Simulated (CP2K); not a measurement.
**AlCl3 (aluminium trichloride (monomer)), step by step**

Wanted: a structure relaxation (GFN2-xTB), then vibrational wavenumbers of AlCl3 (aluminium trichloride (monomer)). 

The calculation is run with CP2K 2026.2.

2 further runs of the same task are left out: 1 that didn't finish, 1 set aside as unsound or not needed.

## 1. The molecule

AlCl3 has 4 atoms, charge 0, and is taken as a singlet. As SMILES, `[Cl][Al]([Cl])[Cl]`. Geometry: a GFN2-xTB relaxation, a rough one for these elements and not checked as a minimum. The run starts from this shape.

Bond lengths: Cl1–Al2 2.030 Å, Al2–Cl3 2.029 Å, Al2–Cl4 2.030 Å. Angles: Cl1–Al2–Cl3 120.0°, Cl1–Al2–Cl4 119.9°, Cl3–Al2–Cl4 120.0°.

## 2. A geometry optimisation at GFN2-xTB (run 1)

Contents of molecule.inp:

```
&GLOBAL
  PROJECT_NAME molecule
  RUN_TYPE GEO_OPT
  PRINT_LEVEL LOW
&END GLOBAL

&MOTION
  &GEO_OPT
    OPTIMIZER LBFGS
    MAX_ITER 100
    MAX_FORCE 1.0E-04
    RMS_FORCE 6.7E-05
  &END GEO_OPT
  &PRINT
    &TRAJECTORY
      &EACH
        GEO_OPT 1
      &END EACH
    &END TRAJECTORY
    &FORCES ON
      &EACH
        GEO_OPT 1
      &END EACH
    &END FORCES
    &RESTART OFF
    &END RESTART
    &RESTART_HISTORY OFF
    &END RESTART_HISTORY
  &END PRINT
&END MOTION

&FORCE_EVAL
  METHOD QS
  &DFT
    &QS
      METHOD XTB
      EPS_DEFAULT 1.0E-10
      &XTB
        GFN_TYPE TBLITE
        &TBLITE
          METHOD GFN2
        &END TBLITE
        CHECK_ATOMIC_CHARGES F
      &END XTB
    &END QS
    &POISSON
      PERIODIC NONE
      POISSON_SOLVER ANALYTIC
    &END POISSON
    &SCF
      SCF_GUESS ATOMIC
      EPS_SCF 1.0E-07
      MAX_SCF 150
      ADDED_MOS 2
      &DIAGONALIZATION
        ALGORITHM STANDARD
      &END DIAGONALIZATION
      &MIXING
        METHOD DIRECT_P_MIXING
        ALPHA 0.4
      &END MIXING
      &SMEAR ON
        METHOD FERMI_DIRAC
        ELECTRONIC_TEMPERATURE [K] 300
      &END SMEAR
    &END SCF
    &PRINT
      &MOMENTS
        PERIODIC F
        REFERENCE COM
        MAX_MOMENT 1
      &END MOMENTS
      &MULLIKEN OFF
      &END MULLIKEN
      &HIRSHFELD OFF
      &END HIRSHFELD
    &END PRINT
  &END DFT
  &SUBSYS
    &CELL
      ABC 10.8 10.3 11.2
      PERIODIC NONE
    &END CELL
    &COORD
      Cl    -1.119420    -0.106450     1.690130
      Al     0.000870     0.000010     0.000110
      Cl     1.690350    -1.111440    -0.170720
      Cl    -0.571800     1.217890    -1.519520
    &END COORD
    &TOPOLOGY
      &CENTER_COORDINATES
      &END CENTER_COORDINATES
    &END TOPOLOGY
  &END SUBSYS
&END FORCE_EVAL
```

Started as:

```sh
$ OMP_NUM_THREADS=1 cp2k.psmp molecule.inp > molecule.out
```

The program printed:

```text
CP2K| version string:                                       CP2K version 2026.2
[...]
 GLOBAL| Method name                                                        CP2K
[...]
 GLOBAL| Run type                                                        GEO_OPT
[...]
                             - Atoms:                                          4
[...]
                             - Spherical basis functions:                     36
[...]
 Number of electrons:                                                         24
[...]
  *** SCF run converged in    17 steps ***
[...]
 ENERGY| Total FORCE_EVAL ( QS ) energy [hartree]            -14.925989417777741
[...]
 OPT| Step number                                                              1
[...]
 OPT| Total energy [hartree]                                      -14.9259895534
[...]
 ***                    GEOMETRY OPTIMIZATION COMPLETED                      ***
[...]
  *** SCF run converged in     1 steps ***
[...]
  Fermi energy:                                                -0.30822342481567
[...]
 TB_DIPOLE| Moment [Debye]          0.00298209      -0.00133535       0.00109932
 TB_DIPOLE| Derivative [a.u.]       0.00000000       0.00000000       0.00000000
 ENERGY| Total FORCE_EVAL ( QS ) energy [hartree]            -14.925989553375082
[...]
```

Wall time 0.38 s (1 thread of Arm Neoverse V1, shared host).

## 3. The harmonic vibrations at GFN2-xTB (run 2)

Contents of molecule.xyz:

```xyz
4

Cl     3.995268     4.990332     7.204660
Al     5.115116     5.096821     5.514966
Cl     6.804996     3.985279     5.343983
Cl     4.542760     6.314677     3.995171
```

Contents of cp2k_ase.py:

```python
import numpy as np
from ase.io import read
from ase.calculators.cp2k import CP2K
from ase.vibrations import Vibrations
from ase.thermochemistry import IdealGasThermo

atoms = read("molecule.xyz")
atoms.set_cell([10.8, 10.3, 11.2])
atoms.center()
inp = """
&FORCE_EVAL
 METHOD Quickstep
 &DFT
  &QS
   METHOD XTB
   EPS_DEFAULT 1.0E-10
   &XTB
    GFN_TYPE TBLITE
    &TBLITE
     METHOD GFN2
    &END TBLITE
    CHECK_ATOMIC_CHARGES F
   &END XTB
  &END QS
  # no periodic images
  &POISSON
   PERIODIC NONE
   POISSON_SOLVER ANALYTIC
  &END POISSON
  # self-consistent field
  &SCF
   SCF_GUESS ATOMIC
   EPS_SCF 1.0E-08
   MAX_SCF 150
   ADDED_MOS 2
   &DIAGONALIZATION
    ALGORITHM STANDARD
   &END DIAGONALIZATION
   &MIXING
    METHOD DIRECT_P_MIXING
    ALPHA 0.4
   &END MIXING
   &SMEAR ON
    METHOD FERMI_DIRAC
    ELECTRONIC_TEMPERATURE [K] 300
   &END SMEAR
  &END SCF
  &PRINT
   &MOMENTS
    PERIODIC F
    REFERENCE COM
    MAX_MOMENT 1
   &END MOMENTS
   &MULLIKEN OFF
   &END MULLIKEN
   &HIRSHFELD OFF
   &END HIRSHFELD
  &END PRINT
 &END DFT
 &SUBSYS
 &END SUBSYS
&END FORCE_EVAL
"""
calc = CP2K(command="cp2k.psmp -s", label="calc", inp=inp, basis_set=None, basis_set_file=None, potential_file=None, pseudo_potential=None, xc=None, cutoff=None, max_scf=None, charge=None, uks=False,
            force_eval_method=None, print_level="LOW", poisson_solver=None, stress_tensor=False)
atoms.calc = calc
energy = atoms.get_potential_energy()
print(f"energy {energy:.6f} eV")
vib = Vibrations(atoms, delta=0.005)
vib.run()
vib.summary()
modes = vib.get_energies()[-6:]
thermo = IdealGasThermo(vib_energies=modes, potentialenergy=energy, atoms=atoms, geometry="nonlinear", symmetrynumber=6, spin=0, ignore_imag_modes=True)
thermo.get_gibbs_energy(temperature=298.15, pressure=101325.0)
```

Started as:

```sh
$ OMP_NUM_THREADS=1 python cp2k_ase.py
```

The program printed:

```text
energy -406.156831 eV
---------------------
  #    meV     cm^-1
---------------------
  0    0.2i      1.7i
  1    0.0i      0.0i
  2    0.0i      0.0i
  3    0.0       0.0
  4    0.2       1.4
  5    0.3       2.2
  6   14.2     114.8
  7   14.2     114.9
  8   26.8     215.8
  9   47.7     385.0
 10   76.0     612.7
 11   76.0     613.0
---------------------
Zero-point energy: 0.128 eV
Enthalpy components at T = 298.15 K:
===============================
Enthalpy components at T = 298.15 K:
===============================
E_pot               -406.157 eV
E_ZPE                  0.127 eV
Cv_trans (0->T)        0.039 eV
Cv_rot (0->T)          0.039 eV
Cv_vib (0->T)          0.070 eV
-------------------------------
U                   -405.882 eV
===============================
(C_v -> C_p)           0.026 eV
-------------------------------
H                   -405.856 eV
===============================

Entropy components at T = 298.15 K and P = 101325.0 Pa:
=================================================
{"":15s}{"S":13s}     {"T*S:13s}
S_trans (1 bar)    0.0017607 eV/K        0.525 eV
S_rot              0.0010750 eV/K        0.321 eV
S_elec             0.0000000 eV/K        0.000 eV
S_vib              0.0004440 eV/K        0.132 eV
S (1 bar -> P)    -0.0000011 eV/K       -0.000 eV
-------------------------------------------------
S                  0.0032785 eV/K        0.977 eV
=================================================

Free energy components at T = 298.15 K and P = 101325.0 Pa:
=======================
    H       -405.856 eV
 -T*S         -0.977 eV
-----------------------
    G       -406.834 eV
=======================
```

calc.out, shortened:

```text
CP2K| version string:                                       CP2K version 2026.2
[...]
 GLOBAL| Method name                                                        CP2K
[...]
 GLOBAL| Run type                                                   ENERGY_FORCE
[...]
 *** WARNING in qs_kind_types.F:2330 :: Information provided in the input ***
 *** file regarding BASIS for KIND <Cl> will be ignored!                  ***
 *** WARNING in qs_kind_types.F:2330 :: Information provided in the input ***
 *** file regarding BASIS for KIND <Al> will be ignored!                  ***
[...]
  Fermi energy:                                                -0.30850821145473
[...]
 TB_DIPOLE| Moment [Debye]          0.01113074       0.00109770      -0.01719385
 TB_DIPOLE| Derivative [a.u.]       0.00000000       0.00000000       0.00000000
 ENERGY| Total FORCE_EVAL ( QS ) energy [hartree]            -14.925983908274377
[...]
 Number of electrons:                                                         24
[...]
```

Run time: 2.3 s. Hardware: 1 thread of Arm Neoverse V1, shared host.

## 4. Results

```
                                                                  quantity             value
                                  run 1, GFN2-xTB: total energy at the end      -14.92599 Eh
                run 1, GFN2-xTB: dipole moment (from atomic charges alone)            0.00 D
                               run 2, GFN2-xTB: lowest harmonic wavenumber          115 cm⁻¹
                              run 2, GFN2-xTB: highest harmonic wavenumber          613 cm⁻¹
                                        run 2, GFN2-xTB: zero-point energy       12.3 kJ/mol
run 2, GFN2-xTB: ideal-gas entropy at 298.15 K (symmetry number 6 as used)  75.6 cal/(mol K)
```

What this shows: The optimisation (run 1, GFN2-xTB) took 1 steps and changed the energy by -0.000 eV. All 6 modes (run 2, GFN2-xTB) are real, so the shape is a minimum at this level.
